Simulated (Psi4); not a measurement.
# PBE/def2-SVP run of C4F6 (SMILES FC(F)=C(F)C(F)=C(F)F)

Aim: the vertical ionisation energy of C4F6 at PBE/def2-SVP, from 2 runs. 

The results are computed with Psi4 1.11.

### 1 The structure to begin with

C4F6 has 10 atoms, charge 0, and is taken as a singlet. As SMILES, `FC(F)=C(F)C(F)=C(F)F`. The shape is that of a PBE0-D4/def2-TZVP optimisation. This is one conformer, not always the lowest.

Bond lengths: F1–C2 1.305 Å, C2–F3 1.305 Å, C2–C4 1.331 Å, C4–F5 1.337 Å, C4–C6 1.449 Å, C6–F7 1.337 Å, C6–C8 1.331 Å, C8–F9 1.305 Å, C8–F10 1.305 Å. Some angles: F1–C2–F3 112.3°, F1–C2–C4 123.7°, F3–C2–C4 124.0°, C2–C4–F5 118.1°, C2–C4–C6 125.1°, F5–C4–C6 116.8°, C4–C6–F7 116.8°, C4–C6–C8 125.1°, F7–C6–C8 118.1°, C6–C8–F9 124.0°.

### 2 The energy at PBE/def2-SVP

The input, calc.in:

```
memory 2.2 GB

molecule geom {
  F
  C 1 r2
  F 2 r3 1 a3
  C 2 r4 1 a4 3 d4
  F 4 r5 2 a5 1 d5
  C 4 r6 2 a6 1 d6
  F 6 r7 4 a7 2 d7
  C 6 r8 7 a8 4 d8
  F 8 r9 6 a9 7 d9
  F 8 r10 9 a10 6 d10

  r2 = 1.304684
  r3 = 1.305356
  a3 = 112.32866
  r4 = 1.330511
  a4 = 123.67031
  d4 = 179.26539
  r5 = 1.337332
  a5 = 118.08758
  d5 = 3.42678
  r6 = 1.448645
  a6 = 125.05458
  d6 = -174.60949
  r7 = 1.337337
  a7 = 116.83114
  d7 = 32.77256
  r8 = 1.330504
  a8 = 118.08561
  d8 = -178.19974
  r9 = 1.305364
  a9 = 123.99728
  d9 = -177.39507
  r10 = 1.304674
  a10 = 112.32817
  d10 = 179.25987
  symmetry c1
  no_reorient
  no_com
}

set {
  basis                def2-SVP
  puream               true
  e_convergence        1e-09
  d_convergence        1e-08
  scf_type             pk
  dft_radial_points    99
  dft_spherical_points 590
}

result, w = energy("pbe", return_wfn=True)
oeprop(w, "MAYER_INDICES", "MULLIKEN_CHARGES", "WIBERG_LOWDIN_INDICES", title="PBE")
```

On the command line:

```
$ psi4 -n 1 calc.in calc.out
```

calc.out:

```text
[...]
  Running in c1 symmetry.
[...]
  Nuclear repulsion =  564.449344979433818
[...]
  Multiplicity = 1
[...]
  Nalpha       = 39
  Nbeta        = 39
[...]
    Number of basis functions: 140
[...]
   @RKS iter   1:  -749.88311906889510    3.12433e-01   4.61326e-03 ADIIS/DIIS
[...]
   @RKS iter  13:  -750.08699756572560   -3.18323e-12   3.65748e-09 DIIS
[...]
    Orbital Energies [Eh]
    ---------------------
    Doubly Occupied:
       1A    -24.323741     2A    -24.323685     3A    -24.322288
       4A    -24.322287     5A    -24.294278     6A    -24.294274
       7A    -10.070052     8A    -10.070010     9A    -10.001174
      10A    -10.001097    11A     -1.198134    12A     -1.197308
      13A     -1.139699    14A     -1.137303    15A     -1.130585
      16A     -1.123712    17A     -0.756288    18A     -0.708109
      19A     -0.611252    20A     -0.582514    21A     -0.556640
      22A     -0.549199    23A     -0.527980    24A     -0.520241
      25A     -0.493076    26A     -0.486535    27A     -0.484032
      28A     -0.424749    29A     -0.412822    30A     -0.412305
      31A     -0.406843    32A     -0.402558    33A     -0.401912
      34A     -0.386752    35A     -0.381620    36A     -0.376915
[...]
  @RKS Final Energy:  -750.08699756572560
   => Energetics <=
    Nuclear Repulsion Energy =            564.4493449794338176
    One-Electron Energy =               -2162.1129440751537913
    Two-Electron Energy =                 931.2674220820906612
    DFT Exchange-Correlation Energy =     -83.6908205520962269
    Empirical Dispersion Energy =           0.0000000000000000
    VV10 Nonlocal Energy =                  0.0000000000000000
    Total Energy =                       -750.0869975657255964
[...]
 Multipole Moments:
 ------------------------------------------------------------------------------------
     Multipole            Electronic (a.u.)      Nuclear  (a.u.)        Total (a.u.)
 ------------------------------------------------------------------------------------
 L = 1.  Multiply by 2.5417464519 to convert [e a0] to [Debye]
 Dipole X            :         -0.1384318            0.0474612           -0.0909706
 Dipole Y            :         -0.0442557            0.0151731           -0.0290826
 Dipole Z            :          0.0118598           -0.0040757            0.0077841
 Magnitude           :                                                    0.0958230
[...]
  Mulliken Charges: (a.u.)
   Center  Symbol    Alpha    Beta     Spin     Total
       1     F     4.54574  4.54574  0.00000 -0.09148
       2     C     2.86725  2.86725  0.00000  0.26549
       3     F     4.54484  4.54484  0.00000 -0.08969
       4     C     2.96849  2.96849  0.00000  0.06302
       5     F     4.57367  4.57367  0.00000 -0.14734
       6     C     2.96849  2.96849  0.00000  0.06302
       7     F     4.57368  4.57368  0.00000 -0.14735
       8     C     2.86726  2.86726  0.00000  0.26549
       9     F     4.54485  4.54485  0.00000 -0.08970
      10     F     4.54573  4.54573  0.00000 -0.09147
[...]
```

Wall time 23 s (1 thread of Intel Xeon 6975P-C (Granite Rapids), shared host); peak memory 1.1 GiB.

### 3 The doublet cation, same level

The input, calc.dat:

```
memory 2200 mb

molecule {
  1 2
  F     -2.053810     1.662800     1.377130
  C     -0.968210     0.957120     1.216850
  F     -0.221410     0.945930     2.287420
  C     -0.667650     0.310880     0.093330
  F     -1.492030     0.446590    -0.950910
  C      0.469880    -0.568880    -0.081660
  F      0.861420    -1.269360     0.988150
  C      1.122480    -0.755840    -1.225950
  F      0.870130    -0.099570    -2.325770
  F      2.079220    -1.629640    -1.378580
  symmetry c1
  no_reorient
  no_com
}

set {
  basis                def2-SVP
  reference            uks
  puream               true
  e_convergence        1e-09
  d_convergence        1e-08
  scf_type             pk
  dft_radial_points    99
  dft_spherical_points 590
  maxiter              100
}

e_tot, wfn = energy('pbe', return_wfn=True)
print_variables()
```

On the command line:

```
$ psi4 -n 1 calc.dat calc.out
```

calc.out:

```text
[...]
  Running in c1 symmetry.
[...]
  Nuclear repulsion =  564.449320957718328
[...]
  Multiplicity = 2
[...]
  Nalpha       = 39
  Nbeta        = 38
[...]
    Number of basis functions: 140
[...]
   @UKS iter   1:  -749.66108987385780    5.34461e-01   3.35849e-03 ADIIS/DIIS
[...]
   @UKS iter  14:  -749.76615051256124   -4.54747e-12   7.12001e-09 DIIS
[...]
   @S^2 Observed:                7.514651548E-01
[...]
    Orbital Energies [Eh]
    ---------------------
    Alpha Occupied:
       1A    -24.557174     2A    -24.557116     3A    -24.554103
       4A    -24.554101     5A    -24.532430     6A    -24.532426
       7A    -10.335769     8A    -10.335725     9A    -10.263226
      10A    -10.263150    11A     -1.428316    12A     -1.427237
      13A     -1.370358    14A     -1.368669    15A     -1.362955
      16A     -1.356345    17A     -1.012936    18A     -0.966144
      19A     -0.844847    20A     -0.808589    21A     -0.789677
      22A     -0.777308    23A     -0.760671    24A     -0.747555
      25A     -0.730329    26A     -0.721183    27A     -0.714800
      28A     -0.659198    29A     -0.639931    30A     -0.636308
      31A     -0.634296    32A     -0.627946    33A     -0.627812
      34A     -0.610265    35A     -0.602993    36A     -0.602148
[...]
  @UKS Final Energy:  -749.76615051256124
   => Energetics <=
    Nuclear Repulsion Energy =            564.4493209577183279
    One-Electron Energy =               -2143.9845887887004210
    Two-Electron Energy =                 912.9950441278932658
    DFT Exchange-Correlation Energy =     -83.2259268094724547
    Empirical Dispersion Energy =           0.0000000000000000
    VV10 Nonlocal Energy =                  0.0000000000000000
    Total Energy =                       -749.7661505125612393
[...]
 Multipole Moments:
 ------------------------------------------------------------------------------------
     Multipole            Electronic (a.u.)      Nuclear  (a.u.)        Total (a.u.)
 ------------------------------------------------------------------------------------
 L = 1.  Multiply by 2.5417464519 to convert [e a0] to [Debye]
 Dipole X            :         -0.1690595            0.2469494            0.0778900
 Dipole Y            :         -0.2204261            0.3220660            0.1016400
 Dipole Z            :          0.0098106           -0.0143997           -0.0045892
 Magnitude           :                                                    0.1281350
[...]
```

Wall time 34 s (1 thread of Intel Xeon 6975P-C (Granite Rapids), shared host); peak memory 1.1 GiB.

### 4 Summary of results

At PBE/def2-SVP:

```
                                          quantity          value
                        singlet C4F6: total energy  -750.08700 Eh
                       singlet C4F6: dipole moment         0.24 D
                         singlet C4F6: HOMO energy       -5.58 eV
                         singlet C4F6: LUMO energy       -1.60 eV
                       singlet C4F6: HOMO–LUMO gap        3.98 eV
                      doublet cation: total energy  -749.76615 Eh
doublet cation: HOMO energy (highest over α and β)      -12.45 eV
 doublet cation: LUMO energy (lowest over α and β)      -11.87 eV
                              doublet cation: ⟨S²⟩          0.751
vertical ionisation energy (to the doublet cation)       8.731 eV
```

In words: Removing an electron at fixed nuclei costs 8.73 eV (842 kJ/mol). −ε(HOMO) before ionisation, 5.58 eV, is 3.15 eV below this ionisation energy.
